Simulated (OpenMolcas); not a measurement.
# Mn²⁺ among point charges: CASSCF and CASPT2 levels and susceptibility, part 2 of 2

Aim: the splitting of the states of Mn²⁺ in the field of 2 point charges, its lowest levels with spin-orbit coupling and its magnetic susceptibility.

OpenMolcas 26.06; ANO-RCC-VDZP, DKH2, active space 5 electrons in 5 orbitals (3d), orbitals: per spin and parity. Surroundings: 2 point charges of -2 e arranged as a linear pair (D∞h), 1.88 Å from the ion.

## (7) CASPT2: IPEA 0.25, imaginary shift 0.1 (closed shells correlated: 3s 3p)

a.inp

```
>>> COPY JOB001 $Project.JobIph
&CASPT2
Multistate=1 1
Frozen=2 3
IPEA=0.25
Imaginary=0.1
MaxIter=60
WThr=0.0 0.3 0.05
PrWF=0.5
NoMix
>>> COPY JOB002 $Project.JobIph
&CASPT2
Multistate=24 1 2 3 4 5 6 7 8 9 10 11 12 13 14 15 16 17 18 19 20 21 22
23 24
NoMult
Frozen=2 3
IPEA=0.25
Imaginary=0.1
MaxIter=60
WThr=0.0 0.3 0.05
PrWF=0.5
NoMix
>>> COPY JOB003 $Project.JobIph
&CASPT2
Multistate=75 1 2 3 4 5 6 7 8 9 10 11 12 13 14 15 16 17 18 19 20 21 22
23 24 25 26 27 28 29 30 31 32 33 34 35 36 37 38 39 40 41 42 43 44 45 46
47 48 49 50 51 52 53 54 55 56 57 58 59 60 61 62 63 64 65 66 67 68 69 70
71 72 73 74 75
NoMult
Frozen=2 3
IPEA=0.25
Imaginary=0.1
MaxIter=60
WThr=0.0 0.3 0.05
PrWF=0.5
NoMix
```

The run is started by

```sh
> OMP_NUM_THREADS=1 MOLCAS_MEM=1689 MOLCAS_PROJECT=a pymolcas a.inp > a.log
```

The log of the run:

```text
Orbital specifications:
      -----------------------

      Symmetry species                           1   2
                                                ag  au
      Frozen orbitals                            2   3
      Inactive orbitals                          1   3
      Active orbitals                            5   0
      Secondary orbitals                         7  13
      Deleted orbitals                           0   0
      Number of basis functions                 15  19
Type of calculation                        SS-CASPT2
      Fock operator                              state-specific
      IPEA shift                                 0.25
      Real shift                                 0.00
      Imaginary shift                            0.10
      The input orbitals will be transformed to quasi-canonical
Reference energy:       -1158.8878506750
      E2 (Non-variational):      -0.3145530363
      Shift correction:          -0.0003702214
      E2 (Variational):          -0.3149232578
      Total energy:           -1159.2027739327
      Residual norm:              0.0000007003
      Reference weight:           0.93811
      Contributions to the CASPT2 correlation energy
      Active & Virtual Only:         -0.0721791141
      One Inactive Excited:          -0.1524865275
      Two Inactive Excited:          -0.0898873947
::    CASPT2 Root  1     Total energy:  -1159.20277393
Orbital specifications:
      -----------------------

      Symmetry species                           1   2
                                                ag  au
      Frozen orbitals                            2   3
      Inactive orbitals                          1   3
      Active orbitals                            5   0
      Secondary orbitals                         7  13
      Deleted orbitals                           0   0
      Number of basis functions                 15  19
Type of calculation                        SS-CASPT2
      Fock operator                              state-specific
      IPEA shift                                 0.25
      Real shift                                 0.00
      Imaginary shift                            0.10
      The input orbitals will be transformed to quasi-canonical
Reference energy:       -1158.7694108603
      E2 (Non-variational):      -0.3230966367
      Shift correction:          -0.0001584226
      E2 (Variational):          -0.3232550593
      Total energy:           -1159.0926659196
      Residual norm:              0.0000001090
      Reference weight:           0.94334
      Contributions to the CASPT2 correlation energy
      Active & Virtual Only:         -0.0764670223
      One Inactive Excited:          -0.1554120879
      Two Inactive Excited:          -0.0912175265
Reference energy:       -1158.7694108603
      E2 (Non-variational):      -0.3230746213
      Shift correction:          -0.0001585383
      E2 (Variational):          -0.3232331596
      Total energy:           -1159.0926440199
      Residual norm:              0.0000001090
      Reference weight:           0.94334
      Contributions to the CASPT2 correlation energy
      Active & Virtual Only:         -0.0764676378
      One Inactive Excited:          -0.1553894473
      Two Inactive Excited:          -0.0912175362
::    CASPT2 Root  1     Total energy:  -1159.09266592
::    CASPT2 Root  2     Total energy:  -1159.09264402
::    CASPT2 Root  3     Total energy:  -1159.10089828
::    CASPT2 Root  4     Total energy:  -1159.10089828
::    CASPT2 Root  5     Total energy:  -1159.09631875
::    CASPT2 Root  6     Total energy:  -1159.09631875
::    CASPT2 Root  7     Total energy:  -1159.07760206
::    CASPT2 Root  8     Total energy:  -1159.07929907
::    CASPT2 Root  9     Total energy:  -1159.07929919
::    CASPT2 Root 10     Total energy:  -1159.06710672
::    CASPT2 Root 11     Total energy:  -1159.06710670
::    CASPT2 Root 12     Total energy:  -1159.06769806
::    CASPT2 Root 13     Total energy:  -1159.05770734
::    CASPT2 Root 14     Total energy:  -1159.05770729
::    CASPT2 Root 15     Total energy:  -1159.05389263
::    CASPT2 Root 16     Total energy:  -1159.04532449
::    CASPT2 Root 17     Total energy:  -1159.04532444
::    CASPT2 Root 18     Total energy:  -1158.98982069
::    CASPT2 Root 19     Total energy:  -1158.96774535
::    CASPT2 Root 20     Total energy:  -1158.96774535
::    CASPT2 Root 21     Total energy:  -1158.97054244
::    CASPT2 Root 22     Total energy:  -1158.97054837
::    CASPT2 Root 23     Total energy:  -1158.96408394
::    CASPT2 Root 24     Total energy:  -1158.96408394
Orbital specifications:
      -----------------------

      Symmetry species                           1   2
                                                ag  au
      Frozen orbitals                            2   3
      Inactive orbitals                          1   3
      Active orbitals                            5   0
      Secondary orbitals                         7  13
      Deleted orbitals                           0   0
      Number of basis functions                 15  19
Type of calculation                        SS-CASPT2
      Fock operator                              state-specific
      IPEA shift                                 0.25
      Real shift                                 0.00
      Imaginary shift                            0.10
      The input orbitals will be transformed to quasi-canonical
Reference energy:       -1158.6996931283
      E2 (Non-variational):      -0.3296188943
      Shift correction:          -0.0002741256
      E2 (Variational):          -0.3298930199
      Total energy:           -1159.0295861482
      Residual norm:              0.0000004081
      Reference weight:           0.93745
      Contributions to the CASPT2 correlation energy
      Active & Virtual Only:         -0.0782714869
      One Inactive Excited:          -0.1644866738
      Two Inactive Excited:          -0.0868607335
Reference energy:       -1158.6996931283
      E2 (Non-variational):      -0.3296256350
      Shift correction:          -0.0002740127
      E2 (Variational):          -0.3298996477
      Total energy:           -1159.0295927760
      Residual norm:              0.0000004074
      Reference weight:           0.93745
      Contributions to the CASPT2 correlation energy
      Active & Virtual Only:         -0.0782757162
      One Inactive Excited:          -0.1644892609
      Two Inactive Excited:          -0.0868606579
::    CASPT2 Root  1     Total energy:  -1159.02958615
::    CASPT2 Root  2     Total energy:  -1159.02959278
::    CASPT2 Root  3     Total energy:  -1159.03750772
::    CASPT2 Root  4     Total energy:  -1159.03750772
::    CASPT2 Root  5     Total energy:  -1159.03920203
::    CASPT2 Root  6     Total energy:  -1159.03604878
::    CASPT2 Root  7     Total energy:  -1159.03604878
::    CASPT2 Root  8     Total energy:  -1159.04786961
::    CASPT2 Root  9     Total energy:  -1159.04783932
::    CASPT2 Root 10     Total energy:  -1159.01722521
::    CASPT2 Root 11     Total energy:  -1159.01722512
::    CASPT2 Root 12     Total energy:  -1159.01959568
::    CASPT2 Root 13     Total energy:  -1159.01959568
::    CASPT2 Root 14     Total energy:  -1159.02901866
::    CASPT2 Root 15     Total energy:  -1159.02901866
::    CASPT2 Root 16     Total energy:  -1159.01789647
::    CASPT2 Root 17     Total energy:  -1159.01787213
::    CASPT2 Root 18     Total energy:  -1159.02636905
::    CASPT2 Root 19     Total energy:  -1159.02636905
::    CASPT2 Root 20     Total energy:  -1159.01914467
::    CASPT2 Root 21     Total energy:  -1159.01293672
::    CASPT2 Root 22     Total energy:  -1159.00461140
::    CASPT2 Root 23     Total energy:  -1159.00462832
::    CASPT2 Root 24     Total energy:  -1159.03925138
::    CASPT2 Root 25     Total energy:  -1159.03917156
::    CASPT2 Root 26     Total energy:  -1159.00911603
::    CASPT2 Root 27     Total energy:  -1159.00911603
::    CASPT2 Root 28     Total energy:  -1158.99123849
::    CASPT2 Root 29     Total energy:  -1158.99123852
::    CASPT2 Root 30     Total energy:  -1159.00809224
```

This run took 6 s in all on 1 thread of Arm Neoverse V2, shared host.

SS-CASPT2: lowest energy less the reference's lowest, -0.3149 hartree; reference weights 0.892 to 0.943.

Spin-free states, with their symmetry labels:

```csv
state,degeneracy,E (cm-1),free-ion L (%)
6Sigma,1,0,S (100)
4Phi,2,22359,G (86)
4Pi,2,23364,G (39)
4Delta,2,24168,G (63)
4Gamma,2,27100,G (100)
4Sigma,1,27472,G (98)
4Sigma,1,29646,P (100)
4Pi,2,29776,G (58)
4Delta,2,31838,D (64)
4Sigma,1,32676,D (98)
2Delta,2,34001,I (91)
4Pi,2,34556,P (46)
2Delta,2,35898,F (36)
2Sigma,1,35900,I (88)
2Phi,2,36272,I (78)
2Pi,2,36592,I (87)
2Gamma,2,38010,I (72)
2Pi,2,38135,F (46)
2Phi,2,38716,F (73)
2I,2,40203,I (100)
2Sigma,1,40302,F (76)
2Delta,2,40579,D (33)
2H,2,40723,I (95)
2Sigma,1,41664,D (73)
```

With spin-orbit coupling:

```json
{"E (cm-1)": "0", "Degeneracy": "2", "2S+1": "6", "g": "0.00 0.00 10.01"}
{"E (cm-1)": "0", "Degeneracy": "2", "2S+1": "6", "g": "0.00 0.00 6.01"}
{"E (cm-1)": "0", "Degeneracy": "2", "2S+1": "6", "g": "2.00 6.01 6.01"}
{"E (cm-1)": "22260", "Degeneracy": "2", "2S+1": "4", "g": "0.00 0.00 12.00"}
{"E (cm-1)": "22310", "Degeneracy": "2", "2S+1": "4", "g": "0.00 0.00 8.01"}
{"E (cm-1)": "22370", "Degeneracy": "2", "2S+1": "4", "g": "0.00 0.00 4.02"}
{"E (cm-1)": "22440", "Degeneracy": "2", "2S+1": "4", "g": "0.00 0.00 0.01"}
{"E (cm-1)": "22990", "Degeneracy": "2", "2S+1": "4", "g": "0.00 0.00 7.95"}
{"E (cm-1)": "23220", "Degeneracy": "2", "2S+1": "4", "g": "0.00 0.00 3.94"}
{"E (cm-1)": "23450", "Degeneracy": "2", "2S+1": "4", "g": "0.03 0.03 0.05"}
{"E (cm-1)": "23700", "Degeneracy": "2", "2S+1": "4", "g": "0.06 0.06 4.00"}
{"E (cm-1)": "23950", "Degeneracy": "2", "2S+1": "4", "g": "0.00 0.00 9.99"}
{"E (cm-1)": "24130", "Degeneracy": "2", "2S+1": "4", "g": "0.00 0.00 6.03"}
{"E (cm-1)": "24280", "Degeneracy": "2", "2S+1": "4", "g": "0.00 0.00 2.05"}
{"E (cm-1)": "24410", "Degeneracy": "2", "2S+1": "4", "g": "0.00 0.00 1.95"}
{"E (cm-1)": "27090", "Degeneracy": "2", "2S+1": "4", "g": "0.00 0.00 2.00"}
{"E (cm-1)": "27100", "Degeneracy": "2", "2S+1": "4", "g": "0.00 0.00 14.01"}
{"E (cm-1)": "27110", "Degeneracy": "2", "2S+1": "4", "g": "0.00 0.00 6.00"}
{"E (cm-1)": "27110", "Degeneracy": "2", "2S+1": "4", "g": "0.00 0.00 10.00"}
{"E (cm-1)": "27470", "Degeneracy": "2", "2S+1": "4", "g": "2.00 3.96 3.96"}
{"E (cm-1)": "27470", "Degeneracy": "2", "2S+1": "4", "g": "0.00 0.00 6.00"}
{"E (cm-1)": "29550", "Degeneracy": "2", "2S+1": "4", "g": "1.80 3.37 3.37"}
{"E (cm-1)": "29550", "Degeneracy": "2", "2S+1": "4", "g": "0.00 0.00 5.50"}
{"E (cm-1)": "29630", "Degeneracy": "2", "2S+1": "4", "g": "0.00 0.00 7.99"}
```

Powder χT (cm³ K/mol): 4.38 at 2 K, 4.39 at 5 K, 4.39 at 10 K, 4.39 at 20 K, 4.39 at 50 K, 4.39 at 100 K, 4.39 at 150 K, 4.39 at 200 K, 4.39 at 250 K, 4.39 at 300 K.

## (8) The methods side by side

A. CASSCF
B. SS-CASPT2, IPEA 0.25, imaginary shift 0.1 (closed shells correlated: 3s 3p)

```
method  ground state  first gap with spin-orbit (cm-1)  χT at 300 K
     A        6Sigma                               0.4         4.39
     B        6Sigma                               0.3         4.39
```

## (9) Outcome

The summary covers parts 1 to 2.

| quantity | value |
| --- | --- |
| method | SS-CASPT2, IPEA 0.25, imaginary shift 0.1 (closed shells correlated: 3s 3p) |
| spin-free ground state | 6Sigma, 1-fold in its orbital part |
| lowest level | 2-fold, g = 0.00, 0.00, 10.01 |
| next level | 0.3 cm⁻¹ |
| χT at 300 K | 4.39 cm³ K/mol |
| effective moment at 300 K | 5.92 μB |

Cost by method:

```
                                              method  time of its own steps  time with the reference
                                           A. CASSCF                   22 s                     22 s
B. SS-CASPT2, IPEA 0.25, imaginary shift 0.1, +3s 3p                    6 s                     28 s
```

Times are of one thread on a shared host.

In words: The spin-free ground state (6Sigma) comes to 100 % from free-ion S terms and keeps the highest spin of the shell. χT at 300 K is 4.39, against 4.39 cm³ K/mol for the spin alone, as a half-filled shell (L = 0) has no orbital moment. An active space of the d shell alone favours high spin; real ions in strong fields can be low spin. CASPT2 does not keep the components of a term degenerate, and the means are used. The field of point charges can differ much from that of real complexes. With metal d orbitals alone active, the gaps between spin states are rough; where two lie within a few thousand cm-1, their order is open. Point charges carry no covalency, so the field is a model and not that of real ligands.
